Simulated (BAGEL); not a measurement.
# GeBrCl (SMILES [Cl][Ge][Br]) at HF/6-31G(d) (density fitting with qzvpp-jkfit, spherical functions)

What is the vertical ionisation energy of GeBrCl at HF/6-31G* (density fitting with qzvpp-jkfit, spherical functions)? 

The results are computed with BAGEL 1.2.2.

**1. The molecule**

GeBrCl: 3 atoms, total charge 0, spin state singlet. SMILES: `[Cl][Ge][Br]`. The coordinates come from a PBE0-D4/def2-TZVP relaxation.

Bond lengths: Cl1–Ge2 2.181 Å, Ge2–Br3 2.342 Å. Angles: Cl1–Ge2–Br3 100.5°.

**2. A single-point energy at HF/6-31G(d) (density fitting with qzvpp-jkfit, spherical functions)**

input.json reads:

```json
{ "bagel" : [

{
  "title" : "molecule",
  "basis" : "6-31gs.json",
  "df_basis" : "qzvpp-jkfit",
  "angstrom" : "true",
  "geometry" : [
    { "atom" : "Cl", "xyz" : [    0.416900,    1.650900,    0.399000 ] },
    { "atom" : "Ge", "xyz" : [   -0.850800,    0.093400,   -0.452200 ] },
    { "atom" : "Br", "xyz" : [    0.423000,   -1.809000,    0.040000 ] }
  ]
},
{
  "title" : "hf"
},
{
  "title" : "print",
  "file" : "orbitals.molden",
  "orbitals" : "true"
}

]}
```

The basis set 6-31G* is read from a file made from the Basis Set Exchange's data (not shown).

Run with:

```console
$ BAGEL_NUM_THREADS=1 BAGEL input.json > input.out
```

The log of the run:

```text
* using 1 threads per process

  ===============================================================
  ===============================================================

  *** Geometry ***

  { "atom" : "Cl", "xyz" : [      0.787827,      3.119749,      0.754001 ] },
  { "atom" : "Ge", "xyz" : [     -1.607779,      0.176500,     -0.854534 ] },
  { "atom" : "Br", "xyz" : [      0.799354,     -3.418515,      0.075589 ] },

  Number of auxiliary basis functions:      660

  Since a DF basis is specified, we compute 2- and 3-index integrals:
    o Being stored without compression. Storage requirement is 0.036 GB

  Number of basis functions:       82
  Number of electrons      :       84

    * METHOD: MOLECULE                             0.55

  *** RHF ***

  === Nuclear Repulsion ===
   475.5870900457

      * DIIS with orbital gradients will be used.

  === RHF iteration (6-31gs.json) ===
      0      -5106.68057699          0.00711635           0.24
      1      -5106.73296930          0.00450116           0.21
      2      -5106.74772661          0.00071084           0.21
      3      -5106.74865354          0.00030893           0.20
      4      -5106.74890208          0.00009277           0.21
      5      -5106.74892131          0.00003289           0.21
      6      -5106.74892417          0.00001090           0.21
      7      -5106.74892446          0.00000233           0.21
      8      -5106.74892447          0.00000099           0.22
      9      -5106.74892447          0.00000036           0.21
     10      -5106.74892447          0.00000010           0.21
     11      -5106.74892447          0.00000004           0.21
     12      -5106.74892447          0.00000001           0.20
     13      -5106.74892447          0.00000001           0.20
    * SCF iteration converged.

    * Permanent dipole moment:
           (    0.834417,    -0.074675,     0.445099) a.u.

    * METHOD: HF                                   3.40

    * METHOD: PRINT                                0.02

  ===============================================================
```

Run time: 4.2 s. Hardware: 1 thread of Arm Neoverse V1, shared host; peak memory 0.17 GiB.

**3. The doublet cation, same level**

input.json reads:

```json
{ "bagel" : [

{
  "title" : "molecule",
  "basis" : "6-31gs.json",
  "df_basis" : "qzvpp-jkfit",
  "angstrom" : "true",
  "geometry" : [
    { "atom" : "Cl", "xyz" : [       0.416900,       1.650900,       0.399000 ] },
    { "atom" : "Ge", "xyz" : [      -0.850800,       0.093400,      -0.452200 ] },
    { "atom" : "Br", "xyz" : [       0.423000,      -1.809000,       0.040000 ] }
  ]
},

{ "title" : "uhf", "charge" : 1, "nopen" : 1 },

{ "title" : "print", "file" : "orbitals.molden", "orbitals" : "true" }

]}
```

The basis set 6-31G* is read from a file made from the Basis Set Exchange's data (not shown).

Run with:

```console
$ BAGEL_NUM_THREADS=1 BAGEL input.json > input.out
```

The log of the run:

```text
* using 1 threads per process

  ===============================================================
  ===============================================================

  *** Geometry ***

  { "atom" : "Cl", "xyz" : [      0.787827,      3.119749,      0.754001 ] },
  { "atom" : "Ge", "xyz" : [     -1.607779,      0.176500,     -0.854534 ] },
  { "atom" : "Br", "xyz" : [      0.799354,     -3.418515,      0.075589 ] },

  Number of auxiliary basis functions:      660

  Since a DF basis is specified, we compute 2- and 3-index integrals:
    o Being stored without compression. Storage requirement is 0.036 GB

  Number of basis functions:       82
  Number of electrons      :       84

    * METHOD: MOLECULE                             0.55

  *** Open-shell HF ***

  === Nuclear Repulsion ===
   475.5870900457

      * DIIS with orbital gradients will be used.

  === UHF iteration (6-31gs.json) ===
      0      -5106.28217961          0.01793699           0.41
      1      -5106.36171056          0.01334915           0.41
      2      -5106.38621521          0.00903389           0.41
      3      -5106.39872378          0.00087570           0.43
      4      -5106.39951763          0.00041282           0.41
      5      -5106.39991387          0.00015113           0.41
      6      -5106.39997996          0.00009931           0.41
      7      -5106.40001460          0.00008425           0.41
      8      -5106.40005576          0.00006249           0.42
      9      -5106.40009162          0.00003224           0.42
     10      -5106.40009936          0.00001745           0.41
     11      -5106.40010112          0.00001105           0.41
     12      -5106.40010191          0.00000692           0.41
     13      -5106.40010219          0.00000442           0.42
     14      -5106.40010231          0.00000277           0.43
     15      -5106.40010238          0.00000168           0.42
     16      -5106.40010240          0.00000128           0.42
     17      -5106.40010241          0.00000108           0.41
     18      -5106.40010242          0.00000076           0.41
     19      -5106.40010242          0.00000049           0.42
     20      -5106.40010242          0.00000034           0.43
     21      -5106.40010243          0.00000025           0.42
     22      -5106.40010243          0.00000018           0.41
     23      -5106.40010243          0.00000013           0.42
     24      -5106.40010243          0.00000008           0.42
     25      -5106.40010243          0.00000007           0.43
     26      -5106.40010243          0.00000006           0.41
     27      -5106.40010243          0.00000004           0.40
     28      -5106.40010243          0.00000003           0.39
     29      -5106.40010243          0.00000002           0.41
     30      -5106.40010243          0.00000002           0.42
     31      -5106.40010243          0.00000001           0.43
     32      -5106.40010243          0.00000001           0.42
    * SCF iteration converged.

    * S^2 (UHF) is 0.7987

    * Permanent dipole moment:
           (    1.224777,    -0.385399,     0.624447) a.u.

    * METHOD: UHF                                 14.13

    * METHOD: PRINT                                0.02

  ===============================================================
```

Run time: 15 s. Hardware: 1 thread of Arm Neoverse V1, shared host; peak memory 0.17 GiB.

**4. Summary of results**

Level: HF/6-31G* (density fitting with qzvpp-jkfit, spherical functions).

```
                                          quantity           value
                      singlet GeBrCl: total energy  -5106.74892 Eh
                     singlet GeBrCl: dipole moment          2.41 D
                       singlet GeBrCl: HOMO energy       -10.33 eV
                       singlet GeBrCl: LUMO energy        -0.30 eV
                     singlet GeBrCl: HOMO–LUMO gap        10.03 eV
                      doublet cation: total energy  -5106.40010 Eh
                              doublet cation: ⟨S²⟩           0.799
vertical ionisation energy (to the doublet cation)        9.492 eV
```

What this shows: The vertical ionisation energy comes to 9.49 eV (219 kcal/mol). −ε(HOMO) before ionisation, 10.33 eV, is 0.83 eV above this ionisation energy.
